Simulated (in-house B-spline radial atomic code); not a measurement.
# Excited states and polarisability of Es³¹⁺ by several methods

How far do the methods of linear response differ for Es³¹⁺? Each gives excitation energies, polarisability and C6.

The numbers are computed with in-house B-spline radial atomic code version 1 (linear response of a closed shell, each method with its own adiabatic kernel; spin-free one-electron X2C, finite nucleus; B-spline basis; no spin-orbit coupling, no double excitations; only terms of natural parity, (−1)^L, with L up to 3 are computed), except any that are marked as measured or tabulated.

### Step 1. What is computed

```
element       : einsteinium (Z = 99)
charge        : +31
configuration : [Xe] 4f14
runs          : TDHF; PBE; CAM-B3LYP; BP86; BLYP; OLYP
```

Outer shells as boxes (Hund's rule):

Es³¹⁺
```
[Xe] core
4f [↑↓][↑↓][↑↓][↑↓][↑↓][↑↓][↑↓]
```

Rows of excitations, here in order of energy, give L, multiplicity, 0 for full response or 1 for Tamm-Dancoff, hole, particle, weight of that channel, energy (hartree) and multipole strength; threshold is minus the highest occupied level of the method. polarisability lists the dipole (1), quadrupole (2) and octupole (3) values; f_sum adds the dipole strengths of the shells that respond, at most the outer three principal shells; real and imaginary give α at real and imaginary frequencies.

### Step 2. TDHF

Settings of the run:

```ini
Z = 99
electrons = 68.0
configuration = [Xe] 4f14
hamiltonian = x2c
method = hf
box_radius = 3.94
rms_radius = 5.850476623640732
intervals = 64
```

Command:

```bash
> python run_td.py task.json out
```

The settings of every run stand in task.json; they run in order.

Main fields of the result record, rounded:

```text
{
  "status": "converged",
  "c6 [hartree bohr^6]": 0.1280174,
  "f_sum": 61.1229,
  "imaginary [hartree, bohr^3]": {
    "u": [0.0, 5.43, 12.7, 21.7, 36.2, 54.3, 81.5, 127.0, 181.0, 272.0, 453.0, 905.0],
    "alpha": [0.136283, 0.0940174, 0.0469227, 0.0267633, 0.0149631, 0.00891913, 0.00498595, 0.0024786, 0.00136871, 0.00067149, 0.000265042, 7.11543e-05]
  },
  "real [hartree, bohr^3]": {"omega": [0.703, 1.76, 2.81, 3.87, 4.92, 5.63, 6.33], "alpha": [0.137413, 0.143753, 0.15748, 0.18459, 0.24243, 0.333161, 0.605204]},
  "excitations": [
    [1, 3, 0, "5p", "5d", 1.0, 5.94154, 0.0],
    [1, 3, 1, "5p", "5d", 1.0, 5.94699, 0.0],
    [3, 3, 0, "5p", "5d", 0.998, 6.02625, 0.0],
    [3, 3, 1, "5p", "5d", 0.999, 6.04265, 0.0],
    [3, 1, 0, "5p", "5d", 1.0, 6.27309, 0.47168],
    [3, 1, 1, "5p", "5d", 1.0, 6.27817, 0.46793],
    [1, 1, 0, "5p", "5d", 0.994, 7.03138, 5.3897],
    [1, 1, 1, "5p", "5d", 0.998, 7.14192, 6.5462],
    [2, 3, 0, "5p", "5f", 0.568, 11.8995, 0.0],
    [2, 3, 1, "5p", "5f", 0.57, 11.9029, 0.0],
    [2, 1, 0, "5s", "5d", 0.74, 12.6043, 3.6457],
    [2, 1, 1, "5s", "5d", 0.781, 12.6224, 3.6194],
    [2, 3, 0, "5s", "5d", 0.571, 12.7304, 0.0],
    [2, 3, 1, "5s", "5d", 0.57, 12.7309, 0.0],
    "... 82 more rows left out ..."
  ],
  "polarisability [au]": {"1": 0.1362834, "2": 0.03496645, "3": 0.02374516},
  "threshold [hartree]": 40.01483,
  "highest [hartree]": ["5p", -40.01483],
  "lowest_empty [hartree]": -32.47895,
  "responding_from_n": 3,
  "orbital_gaps [hartree]": {"5p-6s": 14.6047, "5p-6p": 17.24234, "5p-5d": 7.535877, "5p-5f": 13.74904}
}
```

It took 2.2 s on 1 thread of AMD EPYC 9R45 (Zen 5), shared host; peak memory 0.18 GiB.

The first dipole-allowed state is 5p→5d ¹P, 191.33 eV (f = 5.39). Without spin-orbit coupling the levels of so heavy an atom are a model. α = 0.1363 bohr³.

The states in eV; those that feel the box are left out:

| state | weight | full (eV) | Tamm-Dancoff (eV) | f |
| --- | --- | --- | --- | --- |
| 5p→5d ³P | 1.00 | 161.68 | 161.83 | - |
| 5p→5d ³F | 1.00 | 163.98 | 164.43 | - |
| 5p→5d ¹F | 1.00 | 170.70 | 170.84 | - |
| 5p→5d ¹P | 0.99 | 191.33 | 194.34 | 5.39 |
| 5p→5f ³D | 0.57 | 323.80 | 323.89 | - |
| 5s→5d ¹D | 0.74 | 342.98 | 343.47 | - |
| 5s→5d ³D | 0.57 | 346.41 | 346.42 | - |
| 5p→5f ¹D | 0.72 | 347.02 | 347.13 | - |
| 5p→6s ³P | 1.00 | 366.67 | 366.69 | - |
| 5p→6s ¹P | 1.00 | 368.94 | 368.99 | 1.28 |
| 5p→6p ³S | 0.99 | 435.09 | 435.12 | - |
| 5p→6p ³D | 1.00 | 439.84 | 439.86 | - |
| 5p→6p ¹D | 1.00 | 441.37 | 441.39 | - |
| 5p→6p ¹S | 1.00 | 446.86 | 447.26 | - |

### Step 3. PBE

Changes to the settings of step 2:

```diff
@@ -4,3 +4,3 @@
 hamiltonian = x2c
-method = hf
+method = pbe,pbe
 box_radius = 3.94
```

Main fields:

```text
{
  "status": "converged",
  "c6 [hartree bohr^6]": 0.1274352,
  "f_sum": 61.1142,
  "excitations": [
    [1, 3, 0, "5p", "5d", 1.0, 5.96688, 0.0],
    [1, 3, 1, "5p", "5d", 1.0, 5.97005, 0.0],
    [3, 3, 0, "5p", "5d", 0.999, 6.00978, 0.0],
    [3, 3, 1, "5p", "5d", 1.0, 6.01299, 0.0],
    [3, 1, 0, "5p", "5d", 1.0, 6.2267, 0.42942],
    [3, 1, 1, "5p", "5d", 1.0, 6.22942, 0.44142],
    [1, 1, 0, "5p", "5d", 0.994, 7.02921, 5.3243],
    [1, 1, 1, "5p", "5d", 0.998, 7.14306, 6.4927],
    [2, 3, 0, "5s", "5d", 0.545, 11.8494, 0.0],
    [2, 3, 1, "5s", "5d", 0.549, 11.8522, 0.0],
    [2, 1, 0, "5s", "5d", 0.706, 12.0613, 0.00078071],
    [2, 1, 1, "5s", "5d", 0.704, 12.0615, 0.00099502],
    [2, 3, 0, "5p", "5f", 0.548, 12.0665, 0.0],
    [2, 3, 1, "5p", "5f", 0.549, 12.0667, 0.0],
    [2, 1, 0, "5p", "5f", 0.708, 12.5598, 4.5357],
    [2, 1, 1, "5p", "5f", 0.704, 12.5787, 4.7535],
    "... 80 more rows left out ..."
  ],
  "polarisability [au]": {"1": 0.1356558, "2": 0.03511143, "3": 0.02312585},
  "threshold [hartree]": 39.33185,
  "highest [hartree]": ["5p", -39.33185],
  "lowest_empty [hartree]": -33.19051,
  "orbital_gaps [hartree]": {"5p-6s": 13.28949, "5p-6p": 15.98188, "5p-5d": 6.141334, "5p-5f": 12.11949}
}
```

It took 1.8 s on 1 thread of AMD EPYC 9R45 (Zen 5), shared host; peak memory 0.2 GiB.

The first dipole-allowed state is 5p→5d ¹P, 191.27 eV (f = 5.32). Without spin-orbit coupling the levels of so heavy an atom are a model. α = 0.1357 bohr³.

### Step 4. CAM-B3LYP

Changes to the settings of step 3:

```diff
@@ -4,3 +4,3 @@
 hamiltonian = x2c
-method = pbe,pbe
+method = camb3lyp
 box_radius = 3.94
```

Main fields:

```text
{
  "status": "converged",
  "c6 [hartree bohr^6]": 0.1272766,
  "f_sum": 61.1159,
  "excitations": [
    [1, 3, 0, "5p", "5d", 1.0, 5.96064, 0.0],
    [1, 3, 1, "5p", "5d", 1.0, 5.96401, 0.0],
    [3, 3, 0, "5p", "5d", 0.999, 6.01459, 0.0],
    [3, 3, 1, "5p", "5d", 1.0, 6.01904, 0.0],
    [3, 1, 0, "5p", "5d", 1.0, 6.24242, 0.43627],
    [3, 1, 1, "5p", "5d", 1.0, 6.24474, 0.44657],
    [1, 1, 0, "5p", "5d", 0.994, 7.03644, 5.3337],
    [1, 1, 1, "5p", "5d", 0.998, 7.15076, 6.5097],
    [2, 3, 0, "5p", "5f", 0.526, 11.8575, 0.0],
    [2, 3, 1, "5p", "5f", 0.524, 11.8602, 0.0],
    [2, 1, 0, "5s", "5d", 0.726, 12.1877, 0.00042135],
    [2, 1, 1, "5s", "5d", 0.723, 12.188, 0.00019362],
    "... 84 more rows left out ..."
  ],
  "polarisability [au]": {"1": 0.1355397, "2": 0.03505697, "3": 0.02320515},
  "threshold [hartree]": 39.55865,
  "highest [hartree]": ["5p", -39.55865],
  "lowest_empty [hartree]": -32.98805,
  "orbital_gaps [hartree]": {"5p-6s": 13.64672, "5p-6p": 16.28888, "5p-5d": 6.570604, "5p-5f": 12.5897}
}
```

It took 2.9 s on 1 thread of AMD EPYC 9R45 (Zen 5), shared host; peak memory 0.2 GiB.

The first dipole-allowed state is 5p→5d ¹P, 191.47 eV (f = 5.33). Without spin-orbit coupling the levels of so heavy an atom are a model. α = 0.1355 bohr³.

### Step 5. BP86

Changes to the settings of step 4:

```diff
@@ -4,3 +4,3 @@
 hamiltonian = x2c
-method = camb3lyp
+method = b88,p86
 box_radius = 3.94
```

Main fields:

```text
{
  "status": "converged",
  "c6 [hartree bohr^6]": 0.1272944,
  "f_sum": 61.1138,
  "excitations": [
    [1, 3, 0, "5p", "5d", 1.0, 5.97897, 0.0],
    [1, 3, 1, "5p", "5d", 1.0, 5.98186, 0.0],
    [3, 3, 0, "5p", "5d", 0.999, 6.01811, 0.0],
    [3, 3, 1, "5p", "5d", 1.0, 6.02114, 0.0],
    [3, 1, 0, "5p", "5d", 1.0, 6.23, 0.42948],
    [3, 1, 1, "5p", "5d", 1.0, 6.23271, 0.44063],
    [1, 1, 0, "5p", "5d", 0.994, 7.03438, 5.3294],
    [1, 1, 1, "5p", "5d", 0.998, 7.1484, 6.4952],
    [2, 3, 0, "5s", "5d", 0.56, 11.8653, 0.0],
    [2, 3, 1, "5s", "5d", 0.565, 11.8678, 0.0],
    [2, 1, 0, "5s", "5d", 0.707, 12.0695, 0.0005907],
    [2, 1, 1, "5s", "5d", 0.705, 12.0697, 0.00076625],
    [2, 3, 0, "5p", "5f", 0.564, 12.0764, 0.0],
    [2, 3, 1, "5p", "5f", 0.565, 12.0766, 0.0],
    [2, 1, 0, "5p", "5f", 0.71, 12.5671, 4.5417],
    [2, 1, 1, "5p", "5f", 0.705, 12.5861, 4.7553],
    "... 80 more rows left out ..."
  ],
  "polarisability [au]": {"1": 0.1355339, "2": 0.03505803, "3": 0.02307518},
  "threshold [hartree]": 39.34369,
  "highest [hartree]": ["5p", -39.34369],
  "lowest_empty [hartree]": -33.19657,
  "orbital_gaps [hartree]": {"5p-6s": 13.35309, "5p-6p": 16.05192, "5p-5d": 6.14712, "5p-5f": 12.13329}
}
```

It took 1.8 s on 1 thread of AMD EPYC 9R45 (Zen 5), shared host; peak memory 0.2 GiB.

The first dipole-allowed state is 5p→5d ¹P, 191.42 eV (f = 5.33). Without spin-orbit coupling the levels of so heavy an atom are a model. α = 0.1355 bohr³.

### Step 6. BLYP

Changes to the settings of step 5:

```diff
@@ -4,3 +4,3 @@
 hamiltonian = x2c
-method = b88,p86
+method = b88,lyp
 box_radius = 3.94
```

Main fields:

```text
{
  "status": "converged",
  "c6 [hartree bohr^6]": 0.1271817,
  "f_sum": 61.1142,
  "excitations": [
    [1, 3, 0, "5p", "5d", 1.0, 5.95827, 0.0],
    [1, 3, 1, "5p", "5d", 1.0, 5.96155, 0.0],
    [3, 3, 0, "5p", "5d", 0.999, 6.00204, 0.0],
    [3, 3, 1, "5p", "5d", 1.0, 6.00536, 0.0],
    [3, 1, 0, "5p", "5d", 1.0, 6.22955, 0.42885],
    [3, 1, 1, "5p", "5d", 1.0, 6.23238, 0.44192],
    [1, 1, 0, "5p", "5d", 0.994, 7.03622, 5.3208],
    [1, 1, 1, "5p", "5d", 0.998, 7.15146, 6.5007],
    [2, 3, 0, "5s", "5d", 0.51, 11.8355, 0.0],
    [2, 3, 1, "5s", "5d", 0.514, 11.8384, 0.0],
    [2, 1, 0, "5s", "5d", 0.701, 12.0562, 0.0014601],
    [2, 1, 1, "5s", "5d", 0.699, 12.0564, 0.0017452],
    "... 84 more rows left out ..."
  ],
  "polarisability [au]": {"1": 0.135424, "2": 0.03511081, "3": 0.02313362},
  "threshold [hartree]": 39.32714,
  "highest [hartree]": ["5p", -39.32714],
  "lowest_empty [hartree]": -33.18916,
  "orbital_gaps [hartree]": {"5p-6s": 13.21775, "5p-6p": 15.86002, "5p-5d": 6.137972, "5p-5f": 12.10905}
}
```

It took 1.8 s on 1 thread of AMD EPYC 9R45 (Zen 5), shared host; peak memory 0.2 GiB.

Lowest ¹P state: 5p→5d ¹P at 191.47 eV, oscillator strength 5.32. Without spin-orbit coupling the levels of so heavy an atom are a model. α = 0.1354 bohr³.

### Step 7. OLYP

Changes to the settings of step 6:

```diff
@@ -4,3 +4,3 @@
 hamiltonian = x2c
-method = b88,lyp
+method = optx,lyp
 box_radius = 3.94
```

Main fields:

```text
{
  "status": "converged",
  "c6 [hartree bohr^6]": 0.1273855,
  "f_sum": 61.1161,
  "excitations": [
    [1, 3, 0, "5p", "5d", 1.0, 5.93062, 0.0],
    [1, 3, 1, "5p", "5d", 1.0, 5.93576, 0.0],
    [3, 3, 0, "5p", "5d", 0.999, 5.98783, 0.0],
    [3, 3, 1, "5p", "5d", 1.0, 5.99265, 0.0],
    [3, 1, 0, "5p", "5d", 1.0, 6.21926, 0.42909],
    [3, 1, 1, "5p", "5d", 1.0, 6.2218, 0.43917],
    [1, 1, 0, "5p", "5d", 0.994, 7.0182, 5.322],
    [1, 1, 1, "5p", "5d", 0.998, 7.12938, 6.466],
    [2, 3, 0, "5p", "5f", 0.529, 11.8157, 0.0],
    [2, 3, 1, "5p", "5f", 0.525, 11.8202, 0.0],
    [2, 3, 0, "5s", "5d", 0.526, 12.0799, 0.0],
    [2, 3, 1, "5s", "5d", 0.525, 12.0801, 0.0],
    [2, 1, 0, "5s", "5d", 0.7, 12.0812, 0.0016513],
    [2, 1, 1, "5s", "5d", 0.698, 12.0814, 0.0019561],
    [2, 1, 0, "5p", "5f", 0.702, 12.5497, 4.5054],
    [2, 1, 1, "5p", "5f", 0.698, 12.5679, 4.7122],
    "... 80 more rows left out ..."
  ],
  "polarisability [au]": {"1": 0.135796, "2": 0.03499189, "3": 0.02304914},
  "threshold [hartree]": 39.39458,
  "highest [hartree]": ["5p", -39.39458],
  "lowest_empty [hartree]": -33.24534,
  "orbital_gaps [hartree]": {"5p-6s": 13.24747, "5p-6p": 15.86002, "5p-5d": 6.149241, "5p-5f": 12.12993}
}
```

It took 1.8 s on 1 thread of AMD EPYC 9R45 (Zen 5), shared host; peak memory 0.2 GiB.

Lowest ¹P state: 5p→5d ¹P at 190.97 eV, oscillator strength 5.32. Without spin-orbit coupling the levels of so heavy an atom are a model. α = 0.1358 bohr³.

### Step 8. All runs together

```tsv
run	threshold (eV)	5p→5d ¹P (eV)	5p→5d ³P, Tamm-Dancoff (eV)	α (bohr³)	C6 (hartree bohr⁶)	time
TDHF	1088.9	191.33	161.83	0.1363	0.1280	2.2 s
PBE	1070.3	191.27	162.45	0.1357	0.1274	1.8 s
CAM-B3LYP	1076.4	191.47	162.29	0.1355	0.1273	2.9 s
BP86	1070.6	191.42	162.77	0.1355	0.1273	1.8 s
BLYP	1070.1	191.47	162.22	0.1354	0.1272	1.8 s
OLYP	1072.0	190.97	161.52	0.1358	0.1274	1.8 s
```

In words: α runs from 0.135 (BLYP) to 0.136 bohr³ (TDHF). The semilocal functionals put the threshold at 1070.1 to 1072.0 eV, under Hartree-Fock's 1088.9 eV, through self-interaction. The dearest run, CAM-B3LYP, took 1.6 times as long as PBE. Spin-orbit coupling, absent here, splits and mixes these terms strongly in an ion this highly charged, so they need not match single real levels.
